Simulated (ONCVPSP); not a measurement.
# An ONCV potential for Ra, from input to tests

Aim: build the potential from the settings below, then test how well it stands in for the atom: other configurations, scattering, ghost states and the plane-wave cutoff that it needs.

The numbers are computed with ONCVPSP 4.0.1.1 (patched build) (LDA (Perdew-Wang 92), scalar-relativistic, spin-unpolarised reference atom).

## (1) Settings

Typed settings, in words:

```
element                 : radium (Ra, Z = 88)
type                    : optimised norm-conserving Vanderbilt (ONCV)
frozen core             : [Xe] 4f14 5d10
valence charge          : 10
reference configuration : 6s2 6p6 7s2
partial waves           : 6s+7s: rc 3.25 bohr, ncon 5, nbas 9, qcut 2.9 1/bohr, 2 projectors; 6p: rc 2.25 bohr, ncon 4, nbas 7, qcut 2.9 1/bohr, 2 projectors, debl 1.2 Ha; d scattering state at 0.46 Ha: rc 3.30 bohr, ncon 4, nbas 9, qcut 2.8 1/bohr, 2 projectors, debl 2.8 Ha
local potential         : polynomial inside 1.90 bohr (lpopt 2, dvloc0 0 Ha)
core correction         : not asked for
```

The outer shells as boxes (Hund's rule for the drawing; the calculation is spin-unpolarised):

```
[Xe] core
4f [↑↓][↑↓][↑↓][↑↓][↑↓][↑↓][↑↓]
5d [↑↓][↑↓][↑↓][↑↓][↑↓]
6s [↑↓]
6p [↑↓][↑↓][↑↓]
7s [↑↓]
```

An earlier all-electron run gives the scale for the radii.

All-electron outer shells of the reference configuration (LDA (PZ), scalar-relativistic, ld1.x):

| shell | level (eV) | outermost node (bohr) | outermost maximum (bohr) |
| --- | --- | --- | --- |
| 6s | -35.18 | 0.86 | 1.51 |
| 6p | -16.70 | 0.98 | 1.84 |
| 7s | -3.42 | 1.99 | 4.00 |
| 6d | -1.44 | 1.22 | 3.03 |
| 7p | -1.06 | 2.56 | 5.74 |

## (2) Generation

File Ra.dat:

```
# ATOM AND REFERENCE CONFIGURATION
# atsym  z   nc   nv     iexc    psfile
  Ra 88.00   13    3  -001012      upf
#
#   n    l    f
    1    0    2.00
    2    0    2.00
    2    1    6.00
    3    0    2.00
    3    1    6.00
    3    2   10.00
    4    0    2.00
    4    1    6.00
    4    2   10.00
    4    3   14.00
    5    0    2.00
    5    1    6.00
    5    2   10.00
    6    0    2.00
    6    1    6.00
    7    0    2.00
#
# PSEUDOPOTENTIAL AND OPTIMIZATION
# lmax
    2
#
#   l,   rc,      ep,       ncon, nbas, qcut
    0    3.25    0.00    5    9    2.90
    1    2.25    0.00    4    7    2.90
    2    3.30    0.46    4    9    2.80
#
# LOCAL POTENTIAL
# lloc, lpopt,  rc(5),   dvloc0
    4    2    1.90    0.00
#
# VANDERBILT-KLEINMAN-BYLANDER PROJECTORs
# l, nproj, debl
    0    2    0.70
    1    2    1.20
    2    2    2.80
#
# MODEL CORE CHARGE
# icmod, fcfact, rcfact
    0    0.00    0.00
#
# LOG DERIVATIVE ANALYSIS
# epsh1, epsh2, depsh
   -3.00    5.00    0.02
#
# OUTPUT GRID
# rlmax, drl
    6.00    0.01
#
# TEST CONFIGURATIONS
# ncnf
    4
# nvcnf
#   n    l    f
    3
    6    0    2.00
    6    1    6.00
    7    0    1.00
#
    3
    6    0    2.00
    6    1    6.00
    7    0    0.00
#
    3
    6    0    2.00
    6    1    6.00
    7    0    1.50
#
    4
    6    0    2.00
    6    1    6.00
    7    0    1.00
    6    2    1.00
#
```

The run is started by

```
$ oncvpsp.x < Ra.dat > Ra.out
```

What the program wrote to Ra.out (without the consistency checks and plot data):

```text
ONCVPSP  (Optimized Norm-Conservinng Vanderbilt PSeudopotential)
scalar-relativistic version 4.0.1.1, modified

#   n    l    f        energy (Ha)
    1    0    2.00    -3.8280008E+03
    2    0    2.00    -7.0354334E+02
    2    1    6.00    -5.9274593E+02
    3    0    2.00    -1.7450293E+02
    3    1    6.00    -1.4339608E+02
    3    2   10.00    -1.1457875E+02
    4    0    2.00    -4.2779981E+01
    4    1    6.00    -3.2604819E+01
    4    2   10.00    -2.1757644E+01
    4    3   14.00    -1.0025042E+01
    5    0    2.00    -8.9137668E+00
    5    1    6.00    -5.8653871E+00
    5    2   10.00    -2.5450789E+00
    6    0    2.00    -1.2931761E+00
    6    1    6.00    -6.1382300E-01
    7    0    2.00    -1.2571718E-01

Reference configufation results
  iterations    23
  all-electron total energy (Ha)   -2.49615290D+04

Begin loop to  construct optimized pseudo wave functions
and semi-local pseudopoentials for all angular momenta

Calculating optimized projector #   1

 for l=   0

    Fraction of norm inside rc  0.990646
    Optimizing pswf for qcut=   2.90 a_B^-1,  ecut=   4.20 Ha
    Residual kinetic energy error=  1.23D-04 Ha

    Energy error per electron        Cutoff
         Ha          eV             Ha
         0.01000     0.27211        1.69
         0.00100     0.02721        2.46
         0.00010     0.00272        5.58
         0.00001     0.00027       20.09

Calculating optimized projector #   2

 for l=   0

    Fraction of norm inside rc  0.171378
    Optimizing pswf for qcut=   2.90 a_B^-1,  ecut=   4.20 Ha
    Residual kinetic energy error=  3.51D-04 Ha

    Energy error per electron        Cutoff
         Ha          eV             Ha
         0.01000     0.27211        1.42
         0.00100     0.02721        2.61
         0.00010     0.00272        9.09
         0.00001     0.00027       24.91

   Wellstate for l =  1  n =  7
     eigenvalue =   0.5862
     asymptotic potential =   1.0862
     half-point radius =  3.7402

Calculating optimized projector #   1

 for l=   1

    Fraction of norm inside rc  0.634287
    Optimizing pswf for qcut=   2.90 a_B^-1,  ecut=   4.20 Ha
    Residual kinetic energy error=  8.74D-03 Ha

    Energy error per electron        Cutoff
         Ha          eV             Ha
         0.01000     0.27211        3.08
         0.00100     0.02721       23.26
         0.00010     0.00272       29.20
         0.00001     0.00027       38.81

Calculating optimized projector #   2

 for l=   1

    Fraction of norm inside rc  0.185966
    Optimizing pswf for qcut=   2.90 a_B^-1,  ecut=   4.20 Ha
    Residual kinetic energy error=  1.30D-02 Ha

    Energy error per electron        Cutoff
         Ha          eV             Ha
         0.01000     0.27211        4.91
         0.00100     0.02721       13.39
         0.00010     0.00272       26.32
         0.00001     0.00027       37.07

WARNING wellstate: moderately localized bound state found for n= 6 l=  2
WARNING scattering state with energy  0.05000000
WARNING will be used for the first projector

   Wellstate for l =  2  n =  7
     eigenvalue =   0.0500
     asymptotic potential =   0.5500
     half-point radius = 25.4719

   Wellstate for l =  2  n =  9
     eigenvalue =   2.8500
     asymptotic potential =   3.3500
     half-point radius =  5.1662

Calculating optimized projector #   1

 for l=   2

    Fraction of norm inside rc  0.095195
    Optimizing pswf for qcut=   2.80 a_B^-1,  ecut=   3.92 Ha
    Residual kinetic energy error=  3.66D-05 Ha

    Energy error per electron        Cutoff
         Ha          eV             Ha
         0.01000     0.27211        1.57
         0.00100     0.02721        2.62
         0.00010     0.00272        3.62
         0.00001     0.00027        5.57

Calculating optimized projector #   2

 for l=   2

    Fraction of norm inside rc  0.232810
    Optimizing pswf for qcut=   2.80 a_B^-1,  ecut=   3.92 Ha
    Residual kinetic energy error=  2.21D-01 Ha

    Energy error per electron        Cutoff
         Ha          eV             Ha
         0.01000     0.27211        5.63
         0.00100     0.02721        7.31
         0.00010     0.00272       20.84
         0.00001     0.00027       33.16

Construct Vanderbilt / Kleinmman-Bylander projectors

B matrix Hermiticity error, ll=   0
   1   2    8.3739E-05

  Orthonormal projector coefficients  2.2050E+00  6.5070E-01

B matrix Hermiticity error, ll=   1
   1   2    1.3758E-04

  Orthonormal projector coefficients  3.6317E+00  1.4481E+00

B matrix Hermiticity error, ll=   2
   1   2   -4.5285E-05

  Orthonormal projector coefficients  2.1584E+00  4.8583E-01

Pseudoatom total energy  -24.444027

Diagnostic tests using Vanderbilt-Kleinman-Bylander pseudopotentials
  1 or more projectors used as specified by nproj input data

   l    rcore       rmatch      e in        delta e   norm test  slope test

   0   3.2674623   3.3666696  -1.2931761   0.0000003   1.0001116   1.0001016
   0   3.2674623   3.3666696  -0.1257172   0.0000001   1.0000145   1.0000116

   1   2.2549441   2.3234091  -0.6138230  -0.0000026   1.0000704   1.0000812
   1   2.2549441   2.3234091   0.5861770   0.0000012   1.0002451   1.0002451

   2   3.3067895   3.4071908   0.0500000   0.0000003   1.0000263   1.0000263
   2   3.3067895   3.4071908   2.8500000   0.0000021   1.0001219   1.0001219

 Testing for bound ghosts
   n   l    E NL Schr. Eq   E Basis Diag.   E Cutoff

   1   0       -1.293176       -1.293176     33.02
   2   0       -0.125717       -0.122432     33.02

   2   1       -0.613826       -0.613684     43.69

   3   2       -0.052680       -0.049525     40.57

 Testing for highly-localized positive-energy ghosts
       l    <radius>/rc     E Basis Diag.   E Cutoff

Test configuration 0

   n   l     f        eae           eps        diff
   1   0  2.0000-3828.00082712
   2   0  2.0000 -703.54333919
   2   1  6.0000 -592.74593243
   3   0  2.0000 -174.50292507
   3   1  6.0000 -143.39608273
   3   2 10.0000 -114.57875471
   4   0  2.0000  -42.77998125
   4   1  6.0000  -32.60481910
   4   2 10.0000  -21.75764357
   4   3 14.0000  -10.02504235
   5   0  2.0000   -8.91376684
   5   1  6.0000   -5.86538710
   5   2 10.0000   -2.54507892
   6   0  2.0000   -1.29317614   -1.29317587    2.73D-07
   6   1  6.0000   -0.61382300   -0.61382564   -2.64D-06
   7   0  2.0000   -0.12571718   -0.12571705    1.29D-07

    Total energies and differences
      AE_ref= -2.49615290D+04  AE_tst= -2.49615290D+04  dif=  0.00D+00
      PS_ref= -2.44440274D+01  PS_tst= -2.44440274D+01  dif= -3.55D-14
      PSP excitation error=  3.55D-14

Test configuration 1

   n   l     f        eae           eps        diff
   1   0  2.0000-3828.21458637
   2   0  2.0000 -703.75695675
   2   1  6.0000 -592.95953703
   3   0  2.0000 -174.71650862
   3   1  6.0000 -143.60966154
   3   2 10.0000 -114.79233660
   4   0  2.0000  -42.99347686
   4   1  6.0000  -32.81829652
   4   2 10.0000  -21.97110571
   4   3 14.0000  -10.23849662
   5   0  2.0000   -9.12688061
   5   1  6.0000   -6.07836360
   5   2 10.0000   -2.75775497
   6   0  2.0000   -1.50427127   -1.50517557   -9.04D-04
   6   1  6.0000   -0.82222131   -0.82231007   -8.88D-05
   7   0  1.0000   -0.29234678   -0.29240122   -5.44D-05

    Total energies and differences
      AE_ref= -2.49615290D+04  AE_tst= -2.49613217D+04  dif=  2.07D-01
      PS_ref= -2.44440274D+01  PS_tst= -2.42366463D+01  dif=  2.07D-01
      PSP excitation error= -5.23D-05

Test configuration 2

   n   l     f        eae           eps        diff
   1   0  2.0000-3828.46348848
   2   0  2.0000 -704.00557864
   2   1  6.0000 -593.20813581
   3   0  2.0000 -174.96505442
   3   1  6.0000 -143.85819829
   3   2 10.0000 -115.04088000
   4   0  2.0000  -43.24184525
   4   1  6.0000  -33.06662918
   4   2 10.0000  -22.21940855
   4   3 14.0000  -10.48678390
   5   0  2.0000   -9.37450397
   5   1  6.0000   -6.32572367
   5   2 10.0000   -3.00454687
   6   0  2.0000   -1.74798943   -1.75075990   -2.77D-03
   6   1  6.0000   -1.06077820   -1.06118770   -4.09D-04

    Total energies and differences
      AE_ref= -2.49615290D+04  AE_tst= -2.49609413D+04  dif=  5.88D-01
      PS_ref= -2.44440274D+01  PS_tst= -2.38560276D+01  dif=  5.88D-01
      PSP excitation error= -2.67D-04

Test configuration 3

   n   l     f        eae           eps        diff
   1   0  2.0000-3828.10269756
   2   0  2.0000 -703.64515622
   2   1  6.0000 -592.84774397
   3   0  2.0000 -174.60473069
   3   1  6.0000 -143.49788647
   3   2 10.0000 -114.68055960
   4   0  2.0000  -42.88175375
   4   1  6.0000  -32.70658459
   4   2 10.0000  -21.85940317
   4   3 14.0000  -10.12679897
   5   0  2.0000   -9.01539209
   5   1  6.0000   -5.96695896
   5   2 10.0000   -2.64653369
   6   0  2.0000   -1.39402025   -1.39437034   -3.50D-04
   6   1  6.0000   -0.71358243   -0.71361080   -2.84D-05
   7   0  1.5000   -0.20652691   -0.20654104   -1.41D-05

    Total energies and differences
      AE_ref= -2.49615290D+04  AE_tst= -2.49614462D+04  dif=  8.28D-02
      PS_ref= -2.44440274D+01  PS_tst= -2.43612122D+01  dif=  8.28D-02
      PSP excitation error= -1.60D-05

Test configuration 4

   n   l     f        eae           eps        diff
   1   0  2.0000-3827.98515076
   2   0  2.0000 -703.52643428
   2   1  6.0000 -592.72905525
   3   0  2.0000 -174.48614553
   3   1  6.0000 -143.37930706
   3   2 10.0000 -114.56188240
   4   0  2.0000  -42.76328201
   4   1  6.0000  -32.58811524
   4   2 10.0000  -21.74091000
   4   3 14.0000  -10.00831185
   5   0  2.0000   -8.89688156
   5   1  6.0000   -5.84844109
   5   2 10.0000   -2.52786520
   6   0  2.0000   -1.27560828   -1.27817890   -2.57D-03
   6   1  6.0000   -0.59810612   -0.59859882   -4.93D-04
   7   0  1.0000   -0.12030206   -0.12045727   -1.55D-04
   6   2  1.0000   -0.04566447   -0.04558381    8.07D-05

    Total energies and differences
      AE_ref= -2.49615290D+04  AE_tst= -2.49614552D+04  dif=  7.38D-02
      PS_ref= -2.44440274D+01  PS_tst= -2.43699702D+01  dif=  7.41D-02
      PSP excitation error= -2.17D-04
```

Run time: 7 s. Hardware: 1 thread of Neoverse-N1, shared host.

The projector energies used in the d channel were 0.050, 2.850 Ha; the program set a typed value aside.

Partial waves on a coarse radial grid (AE all-electron, PS pseudo):

```tsv
r (bohr)	6p AE	6p PS
0.165	-0.0660	0.0115
0.330	0.2361	0.0487
0.495	-0.2156	0.1148
0.660	-0.4209	0.2044
0.825	-0.2741	0.3035
0.990	0.0229	0.3999
1.155	0.3199	0.4921
1.320	0.5516	0.5850
1.485	0.7038	0.6773
1.650	0.7850	0.7541
1.815	0.8109	0.7960
1.980	0.7974	0.7942
2.145	0.7579	0.7578
2.310	0.7030	0.7029
2.475	0.6402	0.6402
2.640	0.5750	0.5749
2.805	0.5108	0.5107
2.970	0.4499	0.4498
3.135	0.3935	0.3935
3.300	0.3423	0.3422
3.465	0.2964	0.2963
3.630	0.2556	0.2556
3.795	0.2198	0.2198
3.960	0.1885	0.1885
4.125	0.1613	0.1613
4.290	0.1377	0.1377
```

## (3) Transferability, from the output's test configurations

Energies count from the reference configuration 6s2 6p6 7s2; the error is all-electron less pseudo.

```tsv
valence configuration	charge	ΔE all-electron (eV)	error AE − PS (meV)
6s2 6p6 7s1	+1	5.642	-1.4
6s2 6p6 7s0	+2	15.993	-7.3
6s2 6p6 7s1.5	+0.5	2.253	-0.4
6s2 6p6 6d1 7s1	0	2.009	-5.9
```

## (4) Scattering by logarithmic derivatives

Taken from the files of the generation run. The phase is arctan(r·R′/R) of the radial function R, unwrapped, with energies in Ha. A pole is an energy at which the radial function vanishes at the test radius. The pseudo phase is shifted by a multiple of π to meet the all-electron one at the reference energy. Levels narrower than the energy grid can be missing from the poles. The last column is the largest difference on the grid between −0.5 and +0.5 Ha.

```tsv
channel	radius (bohr)	reference (Ha)	poles AE	poles PS	window around the reference with phases within 0.05 rad (Ha)	largest difference near zero (rad)
s	3.31	-0.13	-1.26, 1.14, 4.57	-1.26, 1.08, 2.38	below 1.5	0.002
p	2.28	-0.61	0.43	0.43	below 2.5	0.000
d	3.35	0.05	-2.54, 0.46, 2.93	0.46, 2.93	-2.5 to 1.3	0.002
```

Phases (rad) along the scan:

```tsv
E (Ha)	d AE	d PS	s AE	s PS
-2.98	1.427	-1.714	1.414	1.414
-2.54	-1.707	-1.729	1.395	1.395
-2.10	-1.748	-1.749	1.364	1.364
-1.66	-1.778	-1.779	1.296	1.296
-1.22	-1.829	-1.829	-1.662	-1.662
-0.78	-1.939	-1.940	-1.909	-1.909
-0.34	-2.451	-2.453	-2.330	-2.330
0.10	-4.415	-4.415	-4.043	-4.044
0.54	-4.751	-4.752	-4.540	-4.543
0.98	-4.984	-4.989	-4.679	-4.688
1.42	-6.430	-6.487	-4.766	-4.804
1.86	-7.600	-7.604	-4.871	-6.155
2.30	-7.759	-7.759	-5.179	-7.828
2.74	-7.830	-7.830	-7.213	-7.962
3.18	-7.884	-7.885	-7.661	-8.256
3.62	-7.947	-7.951	-7.762	-10.449
4.06	-8.079	-8.121	-7.813	-10.829
4.50	-9.186	-10.284	-7.849	-10.917
4.94	-10.732	-10.859	-7.882	-10.963
```

## (5) Convergence and ghost test

Read off the output, the cutoffs (Ha) at which the residual kinetic energy of the hardest occupied pseudo-wave falls to 1 and 0.1 mHa per electron: 23 Ha and 29 Ha.

The program's own ghost test: no bound ghost flagged; no localised positive-energy state flagged.

Cutoff (Ha) at which the first wave of each channel reaches a given error (Ha per electron):

```tsv
error	s	p	d
1.0e-02	1.7	3.1	1.6
3.2e-03	2.1	11.9	2.1
1.0e-03	2.5	23.3	2.6
3.2e-04	2.9	26.7	3.2
1.0e-04	5.6	29.2	3.6
3.2e-05	17.0	31.4	4.1
1.0e-05	20.1	38.8	5.6
```

## (6) Outcome

```
                                                quantity                      value
  cutoffs for 1 and 0.1 mHa per electron, occupied waves            23 Ha and 29 Ha
                                            bound ghosts                 none found
                                          GHOST(+) flags         none at low energy
                            largest test error (AE − PS)  -7.3 meV, for 6s2 6p6 7s0
largest phase difference near zero energy, channels read                  0.002 rad
                 projector energies reset by the program         d: 0.050, 2.850 Ha
```

In words: The worst unpolarised test, 6s2 6p6 7s0, is off by 7.3 meV on 16.0 eV; by total energies transferability rates as good. It counts as of middling hardness, with 23 Ha needed at the looser tolerance. At the looser tolerance the 6p wave is the slowest; 7s needs 3 Ha. It is free of bound ghosts as far as tested. Near zero energy the phases of the channels with partial waves agree within 0.002 rad.
